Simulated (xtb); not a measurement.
# GFN0-xTB run of ZrHSCl3 (SMILES [SH][Zr]([Cl])([Cl])[Cl])

What is the energy change on altering one bond length of ZrHSCl3 at GFN0-xTB? 

Program for the calculation: xtb 6.7.1.

**1. The molecule**

ZrHSCl3 has 6 atoms, charge 0, and is taken as a singlet. SMILES: `[SH][Zr]([Cl])([Cl])[Cl]`. The coordinates come from a PBE0-D4/def2-TZVP relaxation.

Bond lengths: S1–Zr2 2.411 Å, Zr2–Cl3 2.316 Å, Zr2–Cl4 2.324 Å, Zr2–Cl5 2.324 Å, S1–H6 1.350 Å. Angles: S1–Zr2–Cl3 106.0°, S1–Zr2–Cl4 108.9°, S1–Zr2–Cl5 108.9°, Cl3–Zr2–Cl4 112.3°, Cl3–Zr2–Cl5 112.3°, Cl4–Zr2–Cl5 108.4°, Zr2–S1–H6 90.0°.

**2. Energy and forces at GFN0-xTB**

.CHRG

```
0
```

.UHF

```
0
```

mol.xyz

```xyz
6
Cl3HSZr
S     -1.764400     0.868400    -0.029200
Zr     0.503300     0.052400     0.049100
Cl     1.829800     1.899000     0.490400
Cl     0.662300    -1.565900     1.709100
Cl     1.018400    -0.934900    -1.990300
H     -2.207300    -0.382900    -0.275200
```

Started as:

```sh
$ xtb mol.xyz --gfn 0 --grad --parallel 1 > run.log
```

The log of the run:

```text
* xtb version 6.7.1
   ID    Z sym.   atoms
    1   16 S      1
    2   40 Zr     2
    3   17 Cl     3-5
    4    1 H      6

           -------------------------------------------------
          |                Calculation Setup                |
           -------------------------------------------------

          program call               : xtb mol.xyz --gfn 0 --grad --parallel 1
          coordinate file            : mol.xyz
          omp threads                :                     1

           -------------------------------------------------
          |                 G F N 0 - x T B                 |
           -------------------------------------------------

      * Hamiltonian:
        H0-scaling (s, p, d)           2.000000    2.486800    2.270000
        zeta-weighting                 1.000000
      * Dispersion:
        s8                             2.850000
        a1                             0.800000
        a2                             4.600000
        s9                             0.000000
      * Repulsion:
        kExp                           1.500000
        rExp                           1.000000
      * Coulomb:
        alpha                          0.000000
        third order                    atomic
        anisotropic                    false
      * Polar bond correction:
        rad-shift                      0.053700
        strength                      -0.012900
        en-exp                         3.484700
        en-scale                       0.509700

          ...................................................
          :                      SETUP                      :
          :.................................................:
          :  # basis functions                  52          :
          :  # atomic orbitals                  47          :
          :  # shells                           17          :
          :  # electrons                        32          :
          :  electronic temp.          300.0000000     K    :
          :  accuracy                    1.0000000          :
          :  -> integral cutoff          0.2500000E+02      :
          :  -> integral neglect         0.1000000E-07      :
          ...................................................
  Checking positiv definite overlap ...  done.

         #    Occupation            Energy/Eh            Energy/eV
      -------------------------------------------------------------
         1        2.0000           -0.9811008             -26.6971
       ...           ...                  ...                  ...
        10        2.0000           -0.4528165             -12.3218
        11        2.0000           -0.4525245             -12.3138
        12        2.0000           -0.4505933             -12.2613
        13        2.0000           -0.4500609             -12.2468
        14        2.0000           -0.4471788             -12.1684
        15        2.0000           -0.4260098             -11.5923
        16        2.0000           -0.4177028             -11.3663 (HOMO)
        17                         -0.2891985              -7.8695 (LUMO)
        18                         -0.2822729              -7.6810
        19                         -0.2469546              -6.7200
        20                         -0.2387887              -6.4978
        21                         -0.2372012              -6.4546
       ...                                ...                  ...
        47                          0.9822376              26.7280
      -------------------------------------------------------------
                  HL-Gap            0.1285042 Eh            3.4968 eV
             Fermi-level            0.0000000 Eh            0.0000 eV

 EHT (total)                   0 d,  0 h,  0 min,  0.004 sec
 EHT setup                      ...        0 min,  0.000 sec (  1.737%)
 Coordination number            ...        0 min,  0.000 sec (  0.343%)
 EEQ model density              ...        0 min,  0.000 sec (  0.890%)
 D4 Dispersion                  ...        0 min,  0.000 sec (  2.231%)
 Integral evaluation            ...        0 min,  0.001 sec ( 28.139%)
 Cholesky factorization         ...        0 min,  0.000 sec (  1.743%)
 Zeroth order Hamiltonian       ...        0 min,  0.001 sec ( 18.152%)
 Gradient calculation           ...        0 min,  0.002 sec ( 44.217%)

         :::::::::::::::::::::::::::::::::::::::::::::::::::::
         ::                     SUMMARY                     ::
         :::::::::::::::::::::::::::::::::::::::::::::::::::::
         :: total energy             -18.439388580971 Eh    ::
         :: gradient norm              0.027967086961 Eh/a0 ::
         :: HOMO-LUMO gap              3.496778581062 eV    ::
         ::.................................................::
         :: H0 energy                -18.280293213740 Eh    ::
         :: repulsion energy           0.044764485412 Eh    ::
         :: electrostat energy        -0.201402992964 Eh    ::
         :: -> Gsolv                   0.000000000000 Eh    ::
         ::    -> Gsasa                0.000000000000 Eh    ::
         ::    -> Gshift               0.000000000000 Eh    ::
         :: dispersion energy         -0.002456859679 Eh    ::
         :: short-range corr.          0.000000000000 Eh    ::
         :: add. restraining           0.000000000000 Eh    ::
         :: total charge              -0.000000000000 e     ::
         :::::::::::::::::::::::::::::::::::::::::::::::::::::

           -------------------------------------------------
          |                Property Printout                |
           -------------------------------------------------

    * Orbital Energies and Occupations

         #    Occupation            Energy/Eh            Energy/eV
      -------------------------------------------------------------
         1        2.0000           -0.9811008             -26.6971
       ...           ...                  ...                  ...
         4        2.0000           -0.7492295             -20.3876
         5        2.0000           -0.5197073             -14.1420
         6        2.0000           -0.4689278             -12.7602
         7        2.0000           -0.4550012             -12.3812
         8        2.0000           -0.4547997             -12.3757
         9        2.0000           -0.4544114             -12.3652
        10        2.0000           -0.4528165             -12.3218
        11        2.0000           -0.4525245             -12.3138
        12        2.0000           -0.4505933             -12.2613
        13        2.0000           -0.4500609             -12.2468
        14        2.0000           -0.4471788             -12.1684
        15        2.0000           -0.4260098             -11.5923
        16        2.0000           -0.4177028             -11.3663 (HOMO)
        17                         -0.2891985              -7.8695 (LUMO)
        18                         -0.2822729              -7.6810
        19                         -0.2469546              -6.7200
        20                         -0.2387887              -6.4978
        21                         -0.2372012              -6.4546
        22                         -0.1673982              -4.5551
        23                         -0.0841246              -2.2891
        24                         -0.0644679              -1.7543
        25                         -0.0631630              -1.7188
        26                         -0.0631623              -1.7187
        27                         -0.0629456              -1.7128
       ...                                ...                  ...
        47                          0.9822376              26.7280
      -------------------------------------------------------------
                  HL-Gap            0.1285042 Eh            3.4968 eV
             Fermi-level            0.0000000 Eh            0.0000 eV

     #   Z          covCN         q      C6AA      α(0)
     1  16          1.727    -0.184   146.190    20.387
     2  40          3.018     1.027   291.696    35.380
     3  17          0.734    -0.309   106.771    15.793
     4  17          0.734    -0.313   106.906    15.803
     5  17          0.734    -0.313   106.903    15.803
     6   1          0.932     0.091     1.865     2.135

 Mol. C6AA /au·bohr⁶  :       3739.874704
 Mol. C8AA /au·bohr⁸  :     255823.911164
 Mol. α(0) /au        :        105.301164

Wiberg/Mayer (AO) data.
largest (>0.10) Wiberg bond orders for each atom

 ---------------------------------------------------------------------------
     #   Z sym  total        # sym  WBO       # sym  WBO       # sym  WBO
 ---------------------------------------------------------------------------
     1  16      1.839 --     6      0.939     2      0.871
     2  40      3.098 --     1      0.871     3      0.750     4      0.725
                             5      0.725
     3  17      0.776 --     2      0.750
     4  17      0.755 --     2      0.725
     5  17      0.755 --     2      0.725
     6   1      0.966 --     1      0.939
 ---------------------------------------------------------------------------

Topologies differ in total number of bonds
Writing topology from bond orders to xtbtopo.mol

 dipole moment from electron density (au)
     X       Y       Z
  -0.2201  -0.3673  -0.0793  total (Debye):    1.107

           -------------------------------------------------
          | TOTAL ENERGY              -18.439388580971 Eh   |
          | GRADIENT NORM               0.027967086961 Eh/α |
          | HOMO-LUMO GAP               3.496778581062 eV   |
           -------------------------------------------------

------------------------------------------------------------------------
------------------------------------------------------------------------
 total:
 * wall-time:     0 d,  0 h,  0 min,  0.021 sec
 *  cpu-time:     0 d,  0 h,  0 min,  0.017 sec
 * ratio c/w:     0.832 speedup
 SCF:
 * wall-time:     0 d,  0 h,  0 min,  0.005 sec
 *  cpu-time:     0 d,  0 h,  0 min,  0.005 sec
 * ratio c/w:     1.000 speedup
```

Standard error:

```text
normal termination of xtb
```

It took 0.04 s on 1 thread of Arm Neoverse N1, shared host.

(Continued in part 2 of 2.)
